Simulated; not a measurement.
# SnH₃Br+ (doublet): two Jahn-Teller modes, part 2 of 2

Aim: map the energy of BrH3Sn, charge +1, spin multiplicity 2 over two coordinates, and find its wells, ridges and stiffness.

UKS PBE-D4/def2-SVP. Earlier steps stand in the parts before.

### Step 6. The run at (−0.197 amu½·Å, −0.131 amu½·Å)

Input file input.yaml:

```yaml
crystal:
  periodic: [false, false, false]
  atoms:
    - { symbol: Sn, position_ang: [0.000602, 0.003118, -0.209454] }
    - { symbol: Br, position_ang: [0.012865, -0.021398, 2.313113] }
    - { symbol: H, position_ang: [1.658513, -0.090019, -0.66312] }
    - { symbol: H, position_ang: [-0.991482, 1.343911, -0.679457] }
    - { symbol: H, position_ang: [-0.890704, -1.376656, -0.760421] }
magnetization:
  spin_polarized: true
  initial_magnetization: 1
total_charge: 1
basis:
  gaussian: { orbitals: def2-SVP }
hamiltonian:
  xc: pbe
  dispersion: d4
output:
  forces: true
```

Launch:

```console
dft run input.yaml --threads 1 --pin off --max-ram 2560MiB --backend cpu --events-out ev --progress --plain --runs-dir out
```

The program printed:

```text
Warning: RAYON_NUM_THREADS=1 ignored (pool sized by the plan → 1); use --threads N
Engine: dft, aarch64-unknown-linux-gnu
Functional definition: PBE
  parameter kappa = 0.804
  parameter beta = 0.06672455060314922
  exchange = pbe_x(kappa = kappa, mu = beta*pi^2/3)
  correlation = pbe_c(beta = beta)
810 factors; their error is unknown
mean field evaluation 1: about -75896.0509 eV, gradient 1.5e1 eV
mean field evaluation 2: about -75890.1523 eV, gradient 3.2e1 eV
mean field evaluation 4: about -75897.2182 eV, gradient 6.3e0 eV
mean field evaluation 8: about -75897.6987 eV, gradient 8.4e-1 eV
mean field evaluation 16: about -75897.6487 eV, gradient 8.9e-3 eV
mean field evaluation 32: about -75896.2599 eV, gradient 5.7e0 eV
mean field -75897.64870770 eV, -2789.1871447338 hartree, gradient 9.2e-6 eV, S^2 0.753627; 5 other end points of the search recorded, 0 dependent functions left out
the calculation of the forces begins
reference -75897.64874291 eV, -2789.1871460280 hartree; 30, 29 occupied and 43, 44 virtual orbitals, 810 factors
Total energy: -75897.72214718 eV, -2789.1898435849 hartree
Atom 0 at     0.000602     0.003118    -0.209454 Å, force     0.553516     0.372264    -0.775726 eV/Å
Atom 1 at     0.012865    -0.021398     2.313113 Å, force    -0.104381    -0.043519     0.381483 eV/Å
Atom 2 at     1.658513    -0.090019    -0.663120 Å, force    -0.120134    -0.013770     0.129388 eV/Å
Atom 3 at    -0.991482     1.343911    -0.679457 Å, force    -0.078118     0.021887     0.168577 eV/Å
Atom 4 at    -0.890704    -1.376656    -0.760421 Å, force    -0.250882    -0.336861     0.096279 eV/Å
Dipole moment:    -0.061187    -0.028729    -0.391883 e Å
```

It took 8.1 s on 1 thread of Arm Neoverse V1, shared host; peak memory 0.14 GiB.

That is −4.58 kJ/mol from the zero.

### Step 7. Grid point (0.197 amu½·Å, −0.262 amu½·Å)

Input file input.yaml:

```yaml
crystal:
  periodic: [false, false, false]
  atoms:
    - { symbol: Sn, position_ang: [-0.002914, 0.004279, -0.209413] }
    - { symbol: Br, position_ang: [0.012724, -0.021352, 2.313118] }
    - { symbol: H, position_ang: [1.638367, -0.190181, -0.760233] }
    - { symbol: H, position_ang: [-0.815598, 1.463066, -0.6044] }
    - { symbol: H, position_ang: [-0.621149, -1.536005, -0.743649] }
magnetization:
  spin_polarized: true
  initial_magnetization: 1
total_charge: 1
basis:
  gaussian: { orbitals: def2-SVP }
hamiltonian:
  xc: pbe
  dispersion: d4
output:
  forces: true
```

Launch:

```console
dft run input.yaml --threads 1 --pin off --max-ram 2560MiB --backend cpu --events-out ev --progress --plain --runs-dir out
```

The program printed:

```text
Warning: RAYON_NUM_THREADS=1 ignored (pool sized by the plan → 1); use --threads N
Engine: dft, aarch64-unknown-linux-gnu
Functional definition: PBE
  parameter kappa = 0.804
  parameter beta = 0.06672455060314922
  exchange = pbe_x(kappa = kappa, mu = beta*pi^2/3)
  correlation = pbe_c(beta = beta)
810 factors; their error is unknown
mean field evaluation 1: about -75895.6922 eV, gradient 1.6e1 eV
mean field evaluation 2: about -75887.2711 eV, gradient 3.8e1 eV
mean field evaluation 4: about -75897.6844 eV, gradient 1.8e0 eV
mean field evaluation 8: about -75897.7085 eV, gradient 1.4e-1 eV
mean field evaluation 16: about -75897.6524 eV, gradient 6.8e-4 eV
mean field evaluation 32: about -75897.6229 eV, gradient 1.6e0 eV
mean field -75897.65240488 eV, -2789.1872806026 hartree, gradient 3.2e-6 eV, S^2 0.754425; 5 other end points of the search recorded, 0 dependent functions left out
the calculation of the forces begins
reference -75897.65244022 eV, -2789.1872819016 hartree; 30, 29 occupied and 43, 44 virtual orbitals, 810 factors
Total energy: -75897.72581309 eV, -2789.1899783047 hartree
Atom 0 at    -0.002914     0.004279    -0.209413 Å, force    -0.318772     0.414056    -0.685700 eV/Å
Atom 1 at     0.012724    -0.021352     2.313118 Å, force     0.084937    -0.133475     0.319742 eV/Å
Atom 2 at     1.638367    -0.190181    -0.760233 Å, force     0.244869    -0.012189     0.144753 eV/Å
Atom 3 at    -0.815598     1.463066    -0.604400 Å, force     0.068006    -0.140513     0.056984 eV/Å
Atom 4 at    -0.621149    -1.536005    -0.743649 Å, force    -0.079041    -0.127879     0.164221 eV/Å
Dipole moment:     0.036026    -0.053048    -0.428417 e Å
```

It took 6.3 s on 1 thread of Arm Neoverse V1, shared host; peak memory 0.14 GiB.

On the map this point reads −4.94 kJ/mol.

### Step 8. Energy over the grid

85 points were computed, 62 more follow by symmetry, and 78 have no value (skipped by design, atoms too close, or no result). Energies in kJ/mol, from the ion of charge +1 at the geometry of the relaxed parent of charge +0:

```
normal mode 6 (679 cm⁻¹, of the parent) (amu½·Å) ↓, normal mode 5 (678 cm⁻¹, of the parent) (amu½·Å) →  −0.459  −0.393  −0.328  −0.262  −0.197  −0.131  −0.066  0.000  0.066  0.131  0.197  0.262  0.328  0.393  0.459
                                                                                                 0.459    4.94       –    1.36    0.06   −0.98   −1.79   −2.39  −2.80  −2.97      –  −2.46      –  −0.51   1.11   3.21
                                                                                                 0.393    2.54       –   −0.64       –   −2.55       –   −3.65      –      –      –      –      –  −2.07      –   1.40
                                                                                                 0.328    0.60       –   −2.18   −3.03   −3.63   −4.06   −4.37  −4.62  −4.78  −4.80  −4.59      –  −3.15      –   0.06
                                                                                                 0.262       –       –   −3.33       –   −4.29       –       –      –  −4.87      –  −4.94      –  −3.81      –  −0.87
                                                                                                 0.197   −2.06   −3.33   −4.12   −4.50   −4.57   −4.45   −4.30  −4.28  −4.46  −4.75  −4.90  −4.73  −4.14  −3.07  −1.47
                                                                                                 0.131   −2.85       –   −4.63       –       –       –       –      –      –      –  −4.62      –      –      –  −1.82
                                                                                                 0.066   −3.31       –   −4.90   −4.91   −4.45   −3.61   −2.59  −1.88  −2.48  −3.59  −4.31  −4.54  −4.24  −3.40  −1.99
                                                                                                 0.000       –       –       –       –   −4.37       –   −1.78      –  −1.94      –  −4.18      –      –      –  −2.04
                                                                                                −0.066   −3.31   −4.38   −4.90   −4.91   −4.45   −3.61   −2.59      –  −2.48  −3.59  −4.31      –  −4.24  −3.40  −1.99
                                                                                                −0.131   −2.85       –   −4.63       –   −4.58       –   −3.60      –  −3.59      –  −4.62      –  −4.24      –  −1.82
                                                                                                −0.197   −2.06   −3.33   −4.12   −4.50   −4.57   −4.45   −4.30  −4.28  −4.46  −4.75  −4.90  −4.73  −4.14  −3.07  −1.47
                                                                                                −0.262       –       –   −3.33       –   −4.29       –       –      –  −4.87      –  −4.94      –      –      –  −0.87
                                                                                                −0.328    0.60   −1.00   −2.18       –   −3.63   −4.06   −4.37  −4.62  −4.78      –  −4.59  −4.07  −3.15  −1.79   0.06
                                                                                                −0.393    2.54       –       –       –   −2.55       –   −3.65      –  −4.15      –      –      –  −2.07      –      –
                                                                                                −0.459    4.94    2.97    1.36    0.06   −0.98   −1.79   −2.39  −2.80  −2.97      –  −2.46  −1.69  −0.51   1.11   3.21
```

On the same grid, largest force on an atom (eV/Å):

```csv
"normal mode 6 (679 cm⁻¹, of the parent) (amu½·Å) ↓, normal mode 5 (678 cm⁻¹, of the parent) (amu½·Å) →",−0.459,−0.393,−0.328,−0.262,−0.197,−0.131,−0.066,0.000,0.066,0.131,0.197,0.262,0.328,0.393,0.459
0.459,0.66,–,0.71,0.75,0.77,0.77,0.75,0.72,0.67,–,0.56,–,0.47,0.45,0.51
0.393,0.60,–,0.75,–,0.83,–,0.83,–,–,–,–,–,0.55,–,0.47
0.328,0.62,–,0.78,0.84,0.88,0.90,0.91,0.90,0.87,0.82,0.76,–,0.64,–,0.54
0.262,–,–,0.80,–,0.93,–,–,–,0.97,–,0.86,–,0.74,–,0.63
0.197,0.62,0.73,0.82,0.91,0.97,1.02,1.05,1.08,1.08,1.03,0.96,0.88,0.82,0.76,0.70
0.131,0.62,–,0.84,–,–,–,–,–,–,–,1.02,–,–,–,0.76
0.066,0.62,–,0.85,0.97,1.07,1.15,1.20,1.25,1.25,1.14,1.06,0.98,0.92,0.86,0.80
0.000,–,–,–,–,1.10,–,1.31,–,1.23,–,1.06,–,–,–,0.81
−0.066,0.62,0.74,0.85,0.97,1.07,1.15,1.20,–,1.25,1.14,1.06,–,0.92,0.86,0.80
−0.131,0.62,–,0.84,–,1.02,–,1.12,–,1.18,–,1.02,–,0.88,–,0.76
−0.197,0.62,0.73,0.82,0.91,0.97,1.02,1.05,1.08,1.08,1.03,0.96,0.88,0.82,0.76,0.70
−0.262,–,–,0.80,–,0.93,–,–,–,0.97,–,0.86,–,–,–,0.63
−0.328,0.62,0.70,0.78,–,0.88,0.90,0.91,0.90,0.87,–,0.76,0.70,0.64,0.59,0.54
−0.393,0.60,–,–,–,0.83,–,0.83,–,0.77,–,–,–,0.55,–,–
−0.459,0.66,0.65,0.71,0.75,0.77,0.77,0.75,0.72,0.67,–,0.56,0.51,0.47,0.45,0.51
```

### Step 9. Summary of results

What follows sums up all 2 parts.

| quantity | value |
| --- | --- |
| lowest point | (0.197 amu½·Å, −0.262 amu½·Å), −4.94 kJ/mol |
| highest computed point (blank points may lie higher) | (−0.459 amu½·Å, −0.459 amu½·Å), 9.88 kJ/mol above the lowest |
| largest force on an atom (eV/Å) | 0.45 at (0.393 amu½·Å, −0.459 amu½·Å) to 1.31 at (−0.066 amu½·Å, 0.000 amu½·Å); 0.86 at the lowest point |
| time for the whole task | 19 min on 1 thread, shared host |

What this shows: The lowest computed point is at (0.197 amu½·Å, −0.262 amu½·Å), −4.94 kJ/mol from the ion of charge +1 at the geometry of the relaxed parent of charge +0. The highest computed point, (−0.459 amu½·Å, −0.459 amu½·Å), lies 9.88 kJ/mol above the lowest. Near the degeneracy a single determinant is a rough description.
